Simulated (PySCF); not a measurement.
# C2H7BOSi: core binding energies at several levels of theory, part 2 of 4

PySCF 2.14.0. Atoms count from 0. Earlier steps stand in the parts before.

## (5) Core-electron binding energies: PBE0, X2C

The job: settings as JSON, then the geometry in Å.

```
{"job": {"kind": "xps", "xc": "PBE0"}, "charge": 0, "multiplicity": 1}
B      2.618080     0.304391     0.502080
C      1.495181    -0.161738    -0.409350
C      0.214086     0.004663    -0.003664
O     -0.845799    -0.367372    -0.719002
Si    -2.468436    -0.194536    -0.266155
H      2.340397     0.815031     1.568007
H      3.783316     0.182160     0.199568
H      1.646673    -0.633434    -1.386486
H      0.003856     0.472809     0.971325
H     -3.251298    -0.759129    -1.392160
H     -2.712454    -0.947635     0.997576
H     -2.773636     1.250534    -0.060323
```

With the program's defaults for keys left out, this is: delta-SCF UKS PBE0, pcX-2 on the ionised atom, pcseg-1 elsewhere, spin-free X2C.

Output:

```text
ground state, core basis on atom 0 (B), 140 functions
  cycle   1  E = -470.15881708  |g| = 5.71e-01
  cycle   2  E = -470.08667339  |g| = 8.27e-01
  cycle   3  E = -470.23048075  |g| = 5.81e-02
  cycle   4  E = -470.23114785  |g| = 2.54e-02
  cycle   5  E = -470.23130146  |g| = 1.02e-02
  cycle   6  E = -470.23132501  |g| = 2.93e-03
  cycle   7  E = -470.23132844  |g| = 8.36e-04
  cycle   8  E = -470.23132811  |g| = 8.89e-05
  E(ground) = -470.23137843 Eh
hole in B 1s of atom 0
  cycle   1  E = -462.65310487  |g| = 1.16e+00
  cycle   2  E = -461.41009964  |g| = 1.67e+00
  cycle   3  E = -462.90684985  |g| = 5.22e-01
  cycle   4  E = -463.03064104  |g| = 3.43e-01
  cycle   5  E = -463.07844246  |g| = 8.50e-02
  cycle   6  E = -463.08194651  |g| = 3.94e-02
  cycle   7  E = -463.08288168  |g| = 1.74e-02
  cycle   8  E = -463.08337002  |g| = 8.31e-03
  cycle   9  E = -463.08380769  |g| = 6.24e-03
  cycle  10  E = -463.08409273  |g| = 3.29e-03
  cycle  11  E = -463.08413208  |g| = 2.37e-03
  cycle  12  E = -463.08413629  |g| = 3.53e-04
  E(ion) = -463.08417225 Eh   <S^2> = 0.9365   hole on atom = 1.000   binding energy = 194.485 eV
ground state, core basis on atom 1 (C), 140 functions
  cycle   1  E = -470.23966413  |g| = 5.80e-02
  cycle   2  E = -470.23965126  |g| = 1.47e-02
  cycle   3  E = -470.23962476  |g| = 1.82e-02
  cycle   4  E = -470.23970323  |g| = 3.34e-03
  cycle   5  E = -470.23970568  |g| = 1.98e-04
  E(ground) = -470.23972029 Eh
hole in C 1s of atom 1
  cycle   1  E = -459.04064147  |g| = 1.52e+00
  cycle   2  E = -458.53646262  |g| = 1.71e+00
  cycle   3  E = -459.54273041  |g| = 4.12e-01
  cycle   4  E = -459.57577387  |g| = 3.08e-01
  cycle   5  E = -459.61179199  |g| = 4.44e-02
  cycle   6  E = -459.61250255  |g| = 1.42e-02
  cycle   7  E = -459.61261566  |g| = 3.37e-03
  cycle   8  E = -459.61262772  |g| = 1.30e-03
  cycle   9  E = -459.61263176  |g| = 5.62e-04
  cycle  10  E = -459.61263160  |g| = 1.69e-04
  E(ion) = -459.61263831 Eh   <S^2> = 0.7685   hole on atom = 1.000   binding energy = 289.178 eV
ground state, core basis on atom 2 (C), 140 functions
  cycle   1  E = -470.24180158  |g| = 6.15e-02
  cycle   2  E = -470.24161136  |g| = 3.57e-02
  cycle   3  E = -470.24167346  |g| = 3.12e-02
  cycle   4  E = -470.24192434  |g| = 5.39e-03
  cycle   5  E = -470.24192971  |g| = 4.67e-04
  E(ground) = -470.24199589 Eh
hole in C 1s of atom 2
  cycle   1  E = -458.93099627  |g| = 1.51e+00
  cycle   2  E = -458.16607684  |g| = 1.90e+00
  cycle   3  E = -459.40808302  |g| = 4.39e-01
  cycle   4  E = -459.44763054  |g| = 3.26e-01
  cycle   5  E = -459.49969061  |g| = 8.36e-02
  cycle   6  E = -459.50227565  |g| = 2.08e-02
  cycle   7  E = -459.50260087  |g| = 6.73e-03
  cycle   8  E = -459.50276867  |g| = 4.66e-03
  cycle   9  E = -459.50295586  |g| = 2.79e-03
  cycle  10  E = -459.50301321  |g| = 1.09e-03
  cycle  11  E = -459.50301504  |g| = 2.31e-04
  E(ion) = -459.50309534 Eh   <S^2> = 0.8314   hole on atom = 1.000   binding energy = 292.220 eV
ground state, core basis on atom 3 (O), 140 functions
  cycle   1  E = -470.27052979  |g| = 9.32e-02
  cycle   2  E = -470.27019182  |g| = 5.55e-02
  cycle   3  E = -470.27027060  |g| = 5.17e-02
  cycle   4  E = -470.27074221  |g| = 6.01e-03
  cycle   5  E = -470.27075105  |g| = 1.15e-03
  cycle   6  E = -470.27075076  |g| = 1.57e-04
  E(ground) = -470.27074993 Eh
hole in O 1s of atom 3
  cycle   1  E = -449.64973324  |g| = 2.24e+00
  cycle   2  E = -449.10312608  |g| = 2.23e+00
  cycle   3  E = -450.35275861  |g| = 5.24e-01
  cycle   4  E = -450.39000432  |g| = 4.31e-01
  cycle   5  E = -450.48898558  |g| = 4.21e-02
  cycle   6  E = -450.48959435  |g| = 9.40e-03
  cycle   7  E = -450.48964137  |g| = 2.62e-03
  cycle   8  E = -450.48964511  |g| = 7.97e-04
  cycle   9  E = -450.48964554  |g| = 3.20e-04
  E(ion) = -450.48962416 Eh   <S^2> = 0.7583   hole on atom = 1.000   binding energy = 538.272 eV
ground state, core basis on atom 4 (Si), 151 functions
  cycle   1  E = -470.30905128  |g| = 2.18e-01
  cycle   2  E = -470.30786104  |g| = 1.07e-01
  cycle   3  E = -470.30746147  |g| = 1.11e-01
  cycle   4  E = -470.30985796  |g| = 1.29e-02
  cycle   5  E = -470.30989462  |g| = 3.67e-03
  cycle   6  E = -470.30989765  |g| = 3.11e-04
  E(ground) = -470.30985481 Eh
hole in Si 1s of atom 4
  cycle   1  E = -401.40572089  |g| = 4.38e+00
  cycle   2  E = -399.96343141  |g| = 2.30e+00
  cycle   3  E = -397.23987525  |g| = 2.50e+00
  cycle   4  E = -402.35395357  |g| = 4.43e-01
  cycle   5  E = -402.43903369  |g| = 2.89e-01
  cycle   6  E = -402.47047531  |g| = 9.79e-02
  cycle   7  E = -402.47515849  |g| = 2.66e-02
  cycle   8  E = -402.47552777  |g| = 7.52e-03
  cycle   9  E = -402.47555870  |g| = 2.01e-03
  cycle  10  E = -402.47556011  |g| = 4.34e-04
  E(ion) = -402.47551025 Eh   <S^2> = 0.7519   hole on atom = 1.000   binding energy = 1845.867 eV
hole in Si 2p of atom 4
  cycle   1  E = -466.01737922  |g| = 1.22e+00
  cycle   2  E = -464.52725542  |g| = 1.48e+00
  cycle   3  E = -465.92519660  |g| = 7.33e-01
  cycle   4  E = -466.29983485  |g| = 2.52e-01
  cycle   5  E = -466.32850843  |g| = 1.47e-01
  cycle   6  E = -466.33799434  |g| = 2.82e-02
  cycle   7  E = -466.33841859  |g| = 1.26e-02
  cycle   8  E = -466.33848343  |g| = 4.42e-03
  cycle   9  E = -466.33849300  |g| = 1.26e-03
  cycle  10  E = -466.33849339  |g| = 4.30e-04
  E(ion) = -466.33843867 Eh   <S^2> = 0.7526   hole on atom = 1.002   binding energy = 108.068 eV
  2p3/2 = 107.811 eV   2p1/2 = 108.430 eV
```

It took 35 s on 1 thread of Arm Neoverse V1, shared host; peak memory 0.55 GiB.

The holes in one table. −ε is the ground-state orbital energy:

```tsv
hole	stands for	environment	ΔSCF (eV; 2p as the shell's mean)	−ε (eV)	⟨S²⟩
B1s on B0	B0	boron bonded to C, 2 H	194.49 (doubtful)	184.1	0.936
C1s on C1	C1	β carbon of an enol-ether or enamine type C=C	289.18	277.8	0.768
C1s on C2	C2	alkene carbon bearing oxygen	292.22	280.8	0.831
O1s on O3	O3	oxygen bonded to C, Si	538.27	524.3	0.758
Si1s on Si4	Si4	silicon bonded to O, 3 H	1845.87	1807.9	0.752
Si2p on Si4	Si4	silicon bonded to O, 3 H	108.02	100.8	0.753
```

Doubtful: the ion did not converge, its hole moved, or its ⟨S²⟩ is well above 0.75.

With the spin-orbit splitting: Si4 2p3/2 107.81, 2p1/2 108.43 eV. The table gives each 2p level as the mean over the whole 2p shell (two parts 2p3/2, one part 2p1/2), which differs a little from the single hole in the log.

## (6) Core holes by ΔSCF: PBE, X2C

The job, as its differences from that of step 5:

```diff
@@ -1,2 +1,2 @@
-{"job": {"kind": "xps", "xc": "PBE0"}, "charge": 0, "multiplicity": 1}
+{"job": {"kind": "xps", "xc": "PBE"}, "charge": 0, "multiplicity": 1}
 B      2.618080     0.304391     0.502080
```

Method: delta-SCF UKS PBE, pcX-2 on the ionised atom, pcseg-1 elsewhere, spin-free X2C.

Output:

```text
ground state, core basis on atom 0 (B), 140 functions
  cycle   1  E = -470.08298703  |g| = 6.77e-01
  cycle   2  E = -469.78570976  |g| = 1.32e+00
  cycle   3  E = -470.18601059  |g| = 1.22e-01
  cycle   4  E = -470.18925350  |g| = 5.72e-02
  cycle   5  E = -470.18996730  |g| = 2.66e-02
  cycle   6  E = -470.19012896  |g| = 1.23e-02
  cycle   7  E = -470.19017087  |g| = 2.92e-03
  cycle   8  E = -470.19017384  |g| = 3.48e-04
  E(ground) = -470.19023243 Eh
hole in B 1s of atom 0
  cycle   1  E = -462.62484156  |g| = 1.17e+00
  cycle   2  E = -460.53901675  |g| = 2.00e+00
  cycle   3  E = -462.80397227  |g| = 6.08e-01
  cycle   4  E = -462.86728084  |g| = 6.26e-01
  cycle   5  E = -463.04593932  |g| = 1.61e-01
  cycle   6  E = -463.05570186  |g| = 9.58e-02
  cycle   7  E = -463.05972404  |g| = 2.99e-02
  cycle   8  E = -463.06012803  |g| = 1.67e-02
  cycle   9  E = -463.06030975  |g| = 6.73e-03
  cycle  10  E = -463.06037177  |g| = 2.26e-03
  cycle  11  E = -463.06038685  |g| = 5.84e-04
  cycle  12  E = -463.06038796  |g| = 1.63e-04
  E(ion) = -463.06043252 Eh   <S^2> = 0.8596   hole on atom = 1.000   binding energy = 194.012 eV
ground state, core basis on atom 1 (C), 140 functions
  cycle   1  E = -470.19780295  |g| = 7.26e-02
  cycle   2  E = -470.19759113  |g| = 3.24e-02
  cycle   3  E = -470.19696566  |g| = 5.82e-02
  cycle   4  E = -470.19783744  |g| = 1.26e-02
  cycle   5  E = -470.19787847  |g| = 1.08e-03
  cycle   6  E = -470.19787815  |g| = 2.75e-04
  E(ground) = -470.19789328 Eh
hole in C 1s of atom 1
  cycle   1  E = -459.00919996  |g| = 1.53e+00
  cycle   2  E = -457.69036913  |g| = 2.19e+00
  cycle   3  E = -459.43104744  |g| = 5.93e-01
  cycle   4  E = -459.42689583  |g| = 6.28e-01
  cycle   5  E = -459.57945703  |g| = 7.84e-02
  cycle   6  E = -459.58207901  |g| = 2.35e-02
  cycle   7  E = -459.58231806  |g| = 1.15e-02
  cycle   8  E = -459.58238230  |g| = 2.31e-03
  cycle   9  E = -459.58238552  |g| = 4.55e-04
  E(ion) = -459.58239188 Eh   <S^2> = 0.7641   hole on atom = 1.000   binding energy = 288.863 eV
ground state, core basis on atom 2 (C), 140 functions
  cycle   1  E = -470.19972718  |g| = 7.64e-02
  cycle   2  E = -470.19884379  |g| = 6.31e-02
  cycle   3  E = -470.19856519  |g| = 6.82e-02
  cycle   4  E = -470.19982024  |g| = 2.10e-02
  cycle   5  E = -470.19991224  |g| = 1.58e-03
  cycle   6  E = -470.19991294  |g| = 2.81e-04
  E(ground) = -470.19999038 Eh
hole in C 1s of atom 2
  cycle   1  E = -458.90671034  |g| = 1.53e+00
  cycle   2  E = -455.75433935  |g| = 2.77e+00
  cycle   3  E = -458.88624953  |g| = 9.66e-01
  cycle   4  E = -459.20047167  |g| = 7.68e-01
  cycle   5  E = -459.38685524  |g| = 4.40e-01
  cycle   6  E = -459.46074235  |g| = 1.70e-01
  cycle   7  E = -459.47425641  |g| = 8.13e-02
  cycle   8  E = -459.47797387  |g| = 1.22e-02
  cycle   9  E = -459.47806181  |g| = 3.29e-03
  cycle  10  E = -459.47807336  |g| = 1.19e-03
  cycle  11  E = -459.47807669  |g| = 4.40e-04
  E(ion) = -459.47818180 Eh   <S^2> = 0.7800   hole on atom = 1.000   binding energy = 291.755 eV
ground state, core basis on atom 3 (O), 140 functions
  cycle   1  E = -470.22753792  |g| = 1.17e-01
  cycle   2  E = -470.22563847  |g| = 1.08e-01
  cycle   3  E = -470.22558100  |g| = 1.06e-01
  cycle   4  E = -470.22772006  |g| = 2.45e-02
  cycle   5  E = -470.22789135  |g| = 2.82e-03
  cycle   6  E = -470.22789239  |g| = 5.07e-04
  cycle   7  E = -470.22789104  |g| = 2.56e-04
  E(ground) = -470.22787565 Eh
hole in O 1s of atom 3
  cycle   1  E = -449.61247108  |g| = 2.26e+00
  cycle   2  E = -446.98135322  |g| = 3.09e+00
  cycle   3  E = -449.72617195  |g| = 9.96e-01
  cycle   4  E = -450.06672113  |g| = 8.31e-01
  cycle   5  E = -450.43213833  |g| = 2.03e-01
  cycle   6  E = -450.44698996  |g| = 1.19e-01
  cycle   7  E = -450.45438049  |g| = 2.32e-02
  cycle   8  E = -450.45460661  |g| = 5.39e-03
  cycle   9  E = -450.45462535  |g| = 1.08e-03
  cycle  10  E = -450.45462597  |g| = 2.44e-04
  E(ion) = -450.45458262 Eh   <S^2> = 0.7567   hole on atom = 1.000   binding energy = 538.059 eV
ground state, core basis on atom 4 (Si), 151 functions
  cycle   1  E = -470.26768201  |g| = 2.76e-01
  cycle   2  E = -470.26411583  |g| = 1.58e-01
  cycle   3  E = -470.25657763  |g| = 2.38e-01
  cycle   4  E = -470.26818278  |g| = 4.11e-02
  cycle   5  E = -470.26863057  |g| = 1.43e-02
  cycle   6  E = -470.26868257  |g| = 1.60e-03
  cycle   7  E = -470.26868283  |g| = 5.08e-04
  cycle   8  E = -470.26868419  |g| = 1.93e-04
  E(ground) = -470.26860529 Eh
hole in Si 1s of atom 4
  cycle   1  E = -401.39705398  |g| = 4.41e+00
  cycle   2  E = -393.96179782  |g| = 3.65e+00
  cycle   3  E = -368.30114332  |g| = 5.45e+00
  cycle   4  E = -399.48467010  |g| = 1.41e+00
  cycle   5  E = -392.58147915  |g| = 3.13e+00
  cycle   6  E = -402.11613238  |g| = 8.72e-01
  cycle   7  E = -399.40614561  |g| = 1.80e+00
  cycle   8  E = -400.71371098  |g| = 1.08e+00
  cycle   9  E = -402.44833108  |g| = 2.04e-01
  cycle  10  E = -402.44626168  |g| = 1.85e-01
  cycle  11  E = -402.47503064  |g| = 5.67e-02
  cycle  12  E = -402.47570343  |g| = 4.82e-02
  cycle  13  E = -402.47717080  |g| = 1.73e-02
  cycle  14  E = -402.47736871  |g| = 5.06e-03
  cycle  15  E = -402.47738699  |g| = 1.11e-03
  cycle  16  E = -402.47738784  |g| = 2.32e-04
  E(ion) = -402.47730339 Eh   <S^2> = 0.7515   hole on atom = 1.000   binding energy = 1844.695 eV
hole in Si 2p of atom 4
  cycle   1  E = -465.98398114  |g| = 1.23e+00
  cycle   2  E = -463.37663775  |g| = 1.96e+00
  cycle   3  E = -465.45684575  |g| = 1.07e+00
  cycle   4  E = -466.22433681  |g| = 4.17e-01
  cycle   5  E = -466.27384524  |g| = 2.99e-01
  cycle   6  E = -466.30784617  |g| = 4.62e-02
  cycle   7  E = -466.30887699  |g| = 2.29e-02
  cycle   8  E = -466.30909237  |g| = 1.32e-02
  cycle   9  E = -466.30918546  |g| = 1.34e-03
  cycle  10  E = -466.30918604  |g| = 6.05e-04
  cycle  11  E = -466.30918692  |g| = 8.91e-05
  E(ion) = -466.30909688 Eh   <S^2> = 0.7518   hole on atom = 1.002   binding energy = 107.744 eV
  2p3/2 = 107.472 eV   2p1/2 = 108.100 eV
```

Run time: 20 s. Hardware: 1 thread of Arm Neoverse V1, shared host; peak memory 0.55 GiB.

Binding energies by hole, beside the orbital energy of the ground state; the difference holds orbital relaxation and, for a density functional, its self-interaction error:

```tsv
hole	stands for	environment	ΔSCF (eV; 2p as the shell's mean)	−ε (eV)	⟨S²⟩
B1s on B0	B0	boron bonded to C, 2 H	194.01 (doubtful)	176.5	0.860
C1s on C1	C1	β carbon of an enol-ether or enamine type C=C	288.86	268.6	0.764
C1s on C2	C2	alkene carbon bearing oxygen	291.76	271.4	0.780
O1s on O3	O3	oxygen bonded to C, Si	538.06	512.0	0.757
Si1s on Si4	Si4	silicon bonded to O, 3 H	1844.70	1784.8	0.751
Si2p on Si4	Si4	silicon bonded to O, 3 H	107.68	95.3	0.752
```

Doubtful: the ion did not converge, its hole moved, or its ⟨S²⟩ is well above 0.75.

With the spin-orbit splitting: Si4 2p3/2 107.47, 2p1/2 108.10 eV. The table gives each 2p level as the mean over the whole 2p shell (two parts 2p3/2, one part 2p1/2), which differs a little from the single hole in the log.

(Continued in part 3 of 4.)
